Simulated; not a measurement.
# Si (ordered beta-tin type): the structure under pressure, part 3 of 3

The task, for Si (ordered beta-tin type): follow the structure under pressure.

DFT PBEsol, scalar-relativistic, plane waves, PAW. The steps go on from the part before.

## 5. Cell and atoms relaxed at 17 GPa

It takes the final geometry of step 4.

The input, input.yaml:

```yaml
crystal:
  lattice:
    - [-2.3196484957, 2.3196484957, 1.2652699547]
    - [2.3196484957, -2.3196484957, 1.2652699547]
    - [2.3196484957, 2.3196484957, -1.2652699547]
  atoms:
    - { symbol: Si, position: [0.0, 0.0, 0.0] }
    - { symbol: Si, position: [0.75, 0.25, 0.5] }
scf:
  occupations: { method: gaussian, width: 0.05 }
output:
  forces: true
  stress: true
  eigenvalues: true
  write_density: true
  write_potential: true
  elf: true
  volumetric_format: npy
hamiltonian:
  xc: pbesol
basis:
  ecutwfc: 450
kpoints:
  mp_grid: { grid: [20, 20, 20] }
relax:
  f_tol: 0.003
  max_steps: 60
  cell: { stress_tol: 0.03, p_target: 17 }
```

Command:

```
$ dft run input.yaml --threads 1 --pin off --max-ram 2867MiB --backend cpu --events-out ev --progress --plain --runs-dir out
```

Log:

```text
Engine: dft, x86_64-unknown-linux-gnu
Pseudopotentials: kind: paw
Pseudopotential: Si, paw, valence charge 4, recommended cutoff 420 eV (normal), Si.paw
Functional definition: PBEsol
  exchange = pbesol_x
  correlation = pbesol_c
Crystal: 2 atoms, lattice volume = 27.233 Å³
Basis set: ecut = 450 eV, 601 PW (Γ), exchange–correlation on 50×50×50 points (8 copies of the dense FFT grid, shifted against one another)
Bands: 8, of which v1, the nominal top of the filled ones, is band 4 counted from 1 (3 counted from 0)
Symmetry: 16 space group operations
Space group: I41/amd (ITA 141), of the structure as read, at distance tolerance 3.0e-5 Å
k-points: 641 of 8000
Non-local potential: Si, projectors of the file, l = 0: 2, l = 1: 2, l = 2: 2
PAW form: soft (Blöchl's): semilocal exchange-correlation on the pseudo side does not see the compensation charge
PAW frozen core: Si, regenerated for the run's functional, and the local potential with it (the file was generated under x = pbe(κ = 0.804, μ = 0.2195149727645171), c = pbe(β = 0.06672455060314922))
PAW one-centre angular grid: Si, 110 points (default); XC on 64 Gauss nodes
Initial density: superposition of atomic densities (neutral atoms: chi_scale 0, normalization atom), corrected by the library's trained network
Initial wavefunctions: pseudopotential atomic-orbital guess
Functional: x = pbesol(κ = 0.804, μ = 0.12345679012345678), c = pbesol(β = 0.046)
SCF iter   1: F=—  HF=-1242.502975 eV  |F-HF|=—  |Δ(HF+E_count)|=         —  Δρ=1.94e-3  dr2=3.47e-4  ethr=1.77e-3  ⟨swp⟩=5.1  Hψ=41978  notcnv=0
preconditioner: auto → none  [metal: Δε(μ)=0.016 eV  Ē_g=10.855 eV  σ=0.050 eV  W_gap=0.18  n_scr=4 (ndim 8)  ℏωp=20.1 eV  f_vac=0.000  D(μ)=0.62/eV (n_scr^D=4)  sad-step TF]
SCF iter   2: F=—  HF=-1242.503084 eV  |F-HF|=—  |Δ(HF+E_count)|=   1.09e-4  Δρ=1.11e-3  dr2=1.17e-4  ethr=4.33e-6  ⟨swp⟩=1.9  Hψ=11012  notcnv=0
SCF iter   3: F=—  HF=-1242.503120 eV  |F-HF|=—  |Δ(HF+E_count)|=   3.60e-5  Δρ=6.22e-5  dr2=6.22e-7  ethr=1.46e-6  ⟨swp⟩=1.0  Hψ=4994  notcnv=0
SCF iter   4: F=—  HF=-1242.503121 eV  |F-HF|=—  |Δ(HF+E_count)|=   1.44e-6  Δρ=8.28e-6  dr2=7.49e-9  ethr=7.78e-9  ⟨swp⟩=2.1  Hψ=7561  notcnv=0
iter 5 did not close the SCF: its close was put off for the readings that it lacked (scf_convergence_deferred on its scf_iter line)
SCF iter   5: F=-1242.503121 eV  HF=-1242.503121 eV  |F-HF|=3.87e-11  |Δ(HF+E_count)|=   5.85e-9  Δρ=1.04e-6  dr2=1.51e-10  ethr=9.36e-11  ⟨swp⟩=2.5  Hψ=7027  notcnv=0
SCF iter   6: F=-1242.503121 eV  HF=-1242.503121 eV  |F-HF|=4.55e-13  |Δ(HF+E_count)|=  5.62e-11  Δρ=8.97e-8  dr2=1.18e-12  ethr=1.89e-12  ⟨swp⟩=4.0  Hψ=22758  notcnv=0
SCF 1 converged in 6 iterations: F = -1242.503121 eV  dr2 = 1.18e-12
relax step   1: F+E_penalty+E_count = -1242.50312120 eV  Δ(F+E_penalty+E_count) = +0.000e0 eV  max|allowed force component| = 1.214e-17 eV/Å  Δτ_max = 0.0000 Å  P = +14.010 GPa  Ω = 27.233 Å³  (6 SCF iters, accepted)
Crystal: 2 atoms, lattice volume = 26.834 Å³
Basis set: ecut = 450 eV, 565 PW (Γ), exchange–correlation on 50×50×50 points (8 copies of the dense FFT grid, shifted against one another)
Initial density: handed on by an earlier stage of this run
Initial wavefunctions: those handed on with the density
iter 1 solved again at ethr=6.21e-7 eV; its pass at ethr=3.10e-3 eV (dr2=4.96e-5 eV) is discarded
SCF iter   1: F=—  HF=-1242.465128 eV  |F-HF|=—  |Δ(HF+E_count)|=         —  Δρ=5.46e-4  dr2=5.08e-5  ethr=6.21e-7  ⟨swp⟩=2.4  Hψ=44013  notcnv=0
preconditioner: auto → none  [metal: Δε(μ)=0.025 eV  Ē_g=10.957 eV  σ=0.050 eV  W_gap=0.27  n_scr=4 (ndim 8)  ℏωp=20.3 eV  f_vac=0.000  D(μ)=0.62/eV (n_scr^D=4)]
SCF iter   2: F=—  HF=-1242.465100 eV  |F-HF|=—  |Δ(HF+E_count)|=   2.85e-5  Δρ=2.58e-4  dr2=1.10e-5  ethr=6.21e-7  ⟨swp⟩=1.0  Hψ=5128  notcnv=0
SCF iter   3: F=-1242.465092 eV  HF=-1242.465092 eV  |F-HF|=4.93e-9  |Δ(HF+E_count)|=   8.00e-6  Δρ=7.58e-6  dr2=5.38e-9  ethr=2.50e-9  ⟨swp⟩=6.8  Hψ=29618  notcnv=0
SCF 2 converged in 3 iterations: F = -1242.465092 eV  dr2 = 5.38e-9
relax step   2: F+E_penalty+E_count = -1242.46509191 eV  Δ(F+E_penalty+E_count) = +3.803e-2 eV  max|allowed force component| = 1.735e-18 eV/Å  Δτ_max = 0.0000 Å  P = +16.655 GPa  Ω = 26.834 Å³  energy of the carried Pulay correction = +1.406e-5 eV  (3 SCF iters, dr2 threshold 2.00e-7 eV, accepted)
Crystal: 2 atoms, lattice volume = 26.783 Å³
iter 1 solved again at ethr=1.30e-8 eV; its pass at ethr=3.10e-3 eV (dr2=1.04e-6 eV) is discarded
SCF iter   1: F=—  HF=-1242.459667 eV  |F-HF|=—  |Δ(HF+E_count)|=         —  Δρ=7.60e-5  dr2=1.07e-6  ethr=1.30e-8  ⟨swp⟩=2.4  Hψ=43682  notcnv=0
preconditioner: auto → none  [metal: Δε(μ)=0.003 eV  Ē_g=10.971 eV  σ=0.050 eV  W_gap=0.04  n_scr=4 (ndim 8)  ℏωp=20.3 eV  f_vac=0.000  D(μ)=0.63/eV (n_scr^D=4)]
SCF iter   2: F=—  HF=-1242.459666 eV  |F-HF|=—  |Δ(HF+E_count)|=   3.58e-7  Δρ=3.55e-5  dr2=2.18e-7  ethr=1.30e-8  ⟨swp⟩=1.0  Hψ=5128  notcnv=0
SCF iter   3: F=-1242.459666 eV  HF=-1242.459666 eV  |F-HF|=1.40e-10  |Δ(HF+E_count)|=   1.44e-7  Δρ=1.59e-6  dr2=2.72e-10  ethr=2.50e-9  ⟨swp⟩=7.1  Hψ=23452  notcnv=0
SCF 3 converged in 3 iterations: F = -1242.459666 eV  dr2 = 2.72e-10
relax step   3: F+E_penalty+E_count = -1242.45966621 eV  Δ(F+E_penalty+E_count) = +5.426e-3 eV  max|allowed force component| = 1.388e-17 eV/Å  Δτ_max = 0.0000 Å  P = +17.011 GPa  Ω = 26.783 Å³  energy of the carried Pulay correction = +1.590e-5 eV  (3 SCF iters, dr2 threshold 2.00e-7 eV, accepted)
Initial wavefunctions: pseudopotential atomic-orbital guess (no wavefunctions were taken with the density)
iter 1 solved again at ethr=3.47e-9 eV; its pass at ethr=3.10e-3 eV (dr2=2.78e-7 eV) is discarded
SCF iter   1: F=—  HF=-1242.459652 eV  |F-HF|=—  |Δ(HF+E_count)|=         —  Δρ=4.36e-6  dr2=5.80e-10  ethr=3.47e-9  ⟨swp⟩=3.1  Hψ=58117  notcnv=0
SCF iter   2: F=—  HF=-1242.459653 eV  |F-HF|=—  |Δ(HF+E_count)|=   2.08e-7  Δρ=2.20e-6  dr2=1.46e-10  ethr=7.24e-12  ⟨swp⟩=2.3  Hψ=7116  notcnv=0
SCF iter   3: F=-1242.459653 eV  HF=-1242.459653 eV  |F-HF|=0.00e0  |Δ(HF+E_count)|=  4.88e-10  Δρ=2.99e-8  dr2=1.17e-13  ethr=1.00e-12  ⟨swp⟩=3.3  Hψ=21151  notcnv=0
SCF 4 converged in 3 iterations: F = -1242.459653 eV  dr2 = 1.17e-13
relax step   4: F+E_penalty+E_count = -1242.45965255 eV  Δ(F+E_penalty+E_count) = +1.366e-5 eV  max|allowed force component| = 1.388e-17 eV/Å  Δτ_max = 0.0000 Å  P = +17.009 GPa  Ω = 26.783 Å³  stress off target by 2.37e-2 GPa  SCF on the basis re-selected at this cell (its energy is not comparable with the rows above)  (3 SCF iters)
basis re-selected at this cell: Δ(F+E_penalty+E_count) = +1.366e-5 eV, ΔP = -0.002 GPa vs the last step (what re-selecting the basis moved, of the pressure what is left beyond the Pulay correction that the steps carried, after the strain that the cell walked since its last selection, with what the two solves' SCF thresholds leave and, on support functions, any second-order correction that the steps lacked; it is no measure of the basis error at this ecutwfc). This SCF's stress stands 2.37e-2 GPa from its target on what of the cell is left free (relax.cell.stress_tol is 3.00e-2 GPa) and its largest allowed force component is 1.39e-17 eV/Å (relax.f_tol is 3.00e-3 eV/Å): within both
SCF converged after 3 iterations
Free energy (F): -1242.459653 eV
Harris-Foulkes:  -1242.459653 eV  (|F-HF|=0.00e0)
Internal energy: -1242.458866 eV  (E = F + TS)
E sigma→0 (E₀):  -1242.459259 eV
Entropy (-TS):   -0.000787 eV (-0.393 meV/atom)
Fermi energy:    11.405999 eV
--- Per-component energies (eV) ---
  E_band       = 44.139993
  E_kinetic    = 87.471574
  E_local      = 3.848939  (includes V_loc(G=0)·N_el)
  E_nonlocal   = 52.490789
  E_hartree    = 1.797608
  E_xc         = -113.190955
  E_vxc        = -98.592514  (∫ρ·V_xc dr)
  E_paw        = -997.630634  (= ΣΔE_a)
  E_vpaw       = -4.674022  (= ΣTr[D̂ρ^β])
  E_aug_tail   = 0.000010  (compensation charges beyond the density's cutoff)
  E_ewald      = -277.309319
  E_core_change = 0.063121  (= ΣΔE_core)
  E_smearing   = -0.000787  (= −TS)
  E_closure    = -0.000000  (closes the sum)
  Σ components = -1242.459653   (vs F -1242.459653, Δ=0.00e0)
--- Forces (eV/Å), atoms counted from 1 ---
  atom   1  Si     0.00000000     0.00000000     0.00000000
  atom   2  Si     0.00000000     0.00000000     0.00000000
  max |Σ_I F_I| component: 5.55e-17 eV/Å
--- Stress (GPa, compression-positive) ---
       17.023706       0.000000      -0.000000
        0.000000      17.023706       0.000000
       -0.000000       0.000000      16.978515
  P = ⅓ Tr σ = 17.0086 GPa (170.086 kbar)
--- Band table (eV; the first three rows and the last of 641) ---
  k-point 0: bands = ["-3.5093", "8.5644", "8.5644", "9.6283", "12.3176", "19.4102", "21.2817", "21.2817"]
  k-point 1: bands = ["-3.4754", "7.9453", "8.5948", "10.0733", "12.5762", "18.9357", "20.8467", "21.7291"]
  k-point 2: bands = ["-3.3739", "6.9434", "8.6859", "10.5774", "13.3261", "18.0552", "20.1165", "22.0959"]
  k-point 640: bands = ["2.6061", "2.6061", "3.7324", "3.7324", "17.9589", "17.9589", "25.9879", "25.9879"]
--- Relaxed structure (3 steps of the walk, 3 accepted, 1 SCFs on fresh bases) ---
  F+E_penalty+E_count = -1242.45965255 eV   max|allowed force component| = 1.388e-17 eV/Å   (the final SCF, on the basis selected at the relaxed cell)
  cell:  # Å, volume = 26.7828 Å³
    - [-2.30786573331765, 2.30786573331765, 1.257114989252276]
    - [2.30786573331765, -2.30786573331765, 1.257114989252276]
    - [2.30786573331765, 2.30786573331765, -1.257114989252276]
  atoms:
    - { symbol: Si, position: [0.0, 0.0, 0.0] }
    - { symbol: Si, position: [0.7499999999999999, 0.24999999999999997, 0.49999999999999994] }
```

Wall time 36 s (1 thread of Intel Xeon at 2.30GHz, shared host); peak memory 0.55 GiB.

The steps of the relaxation:

```csv
step,E - E(step 1) (eV/cell),largest force component (eV/Å),pressure (GPa),volume (Å³)
1,0.0000,0.0000,14.01,27.23
2,0.0380,0.0000,16.66,26.83
3,0.0435,0.0000,17.01,26.78
4,0.0435,0.0000,17.01,26.78
```

Step 1 is the start. Step 4 repeats the geometry before it on a plane-wave basis chosen anew for that cell, so its energy need not be comparable with the rows above.

Lengths and angles in the start's conventional setting:

«Before» is this run's own start.

|  | before | after | change |
| --- | --- | --- | --- |
| a (Å) | 4.639 | 4.616 | -0.5 % |
| b (Å) | 4.639 | 4.616 | -0.5 % |
| c (Å) | 2.531 | 2.514 | -0.6 % |
| volume (Å³/atom) | 13.62 | 13.39 | -1.7 % |
| shortest distance (Å) | 2.404 | 2.392 | -0.5 % |
| space group (0.01 Å) | I4_1/amd | I4_1/amd | same |

The run keeps the 16 symmetry operations of the start, so it could not have lowered the symmetry.

The maps below are laid out on this run's own conventional cell (a, b, c = 4.616, 4.616, 2.514 Å).

Density in a lattice plane of the grid's cell (edges 4.62 and 2.51 Å, at 0.000 of the third edge), which holds Si.

Values in e/Å³, 6 rows by 12 columns:
```
0.22 0.36 0.50 0.49 0.50 0.26 0.09 0.26 0.50 0.49 0.50 0.36
0.43 0.41 0.36 0.37 0.42 0.23 0.09 0.23 0.42 0.37 0.36 0.41
0.38 0.33 0.25 0.24 0.31 0.38 0.37 0.38 0.31 0.24 0.25 0.33
0.43 0.38 0.27 0.21 0.25 0.34 0.40 0.34 0.25 0.21 0.27 0.38
0.22 0.31 0.37 0.30 0.29 0.36 0.40 0.36 0.29 0.30 0.37 0.31
0.05 0.21 0.47 0.44 0.44 0.42 0.37 0.42 0.44 0.44 0.47 0.21
```
Columns run along the first of these edges and rows up along the second, over one cell in 12 and 6 even steps from the bottom left corner. Atoms in the plane (fractional): Si at (0.00, 0.00), Si at (0.50, 0.75).

ELF in the same plane.

Values, 6 rows by 12 columns:
```
0.28 0.48 0.83 0.88 0.82 0.36 0.38 0.36 0.82 0.87 0.83 0.48
0.71 0.71 0.70 0.73 0.67 0.26 0.38 0.26 0.67 0.73 0.70 0.71
0.73 0.64 0.44 0.39 0.52 0.52 0.51 0.52 0.52 0.39 0.44 0.64
0.71 0.65 0.45 0.30 0.40 0.65 0.75 0.65 0.40 0.30 0.45 0.65
0.28 0.33 0.59 0.56 0.56 0.68 0.75 0.68 0.56 0.56 0.59 0.33
0.62 0.31 0.76 0.83 0.80 0.64 0.51 0.64 0.80 0.83 0.76 0.31
```
Columns run along the first of these edges and rows up along the second, over one cell in 12 and 6 even steps from the bottom left corner. Atoms in the plane (fractional): Si at (0.00, 0.00), Si at (0.50, 0.75).

Both are smooth fields of the valence electrons: close to the nuclei they are not physical.

Outside the cores ELF peaks at 0.88 on the Si–Si line, 1.2 Å from Si.

## 6. Summary of results

This closing draws on all 3 parts.

| step | volume (Å³/atom) | pressure (GPa) | energy above the lowest (meV/atom) | gap on the mesh (eV) | time |
| --- | --- | --- | --- | --- | --- |
| 2 | 14.13 | 8.0 | 0.0 | 0.00 | 48 s |
| 3 | 13.86 | 11.0 | 16.0 | 0.00 | 36 s |
| 4 | 13.62 | 14.0 | 35.1 | 0.00 | 33 s |
| 5 | 13.39 | 17.0 | 56.9 | 0.00 | 36 s |

**Reading.** From 8 to 17 GPa the volume falls by 5.2 %; both ends are metals on the mesh. The space group stays I4_1/amd, which the runs' symmetry holds.
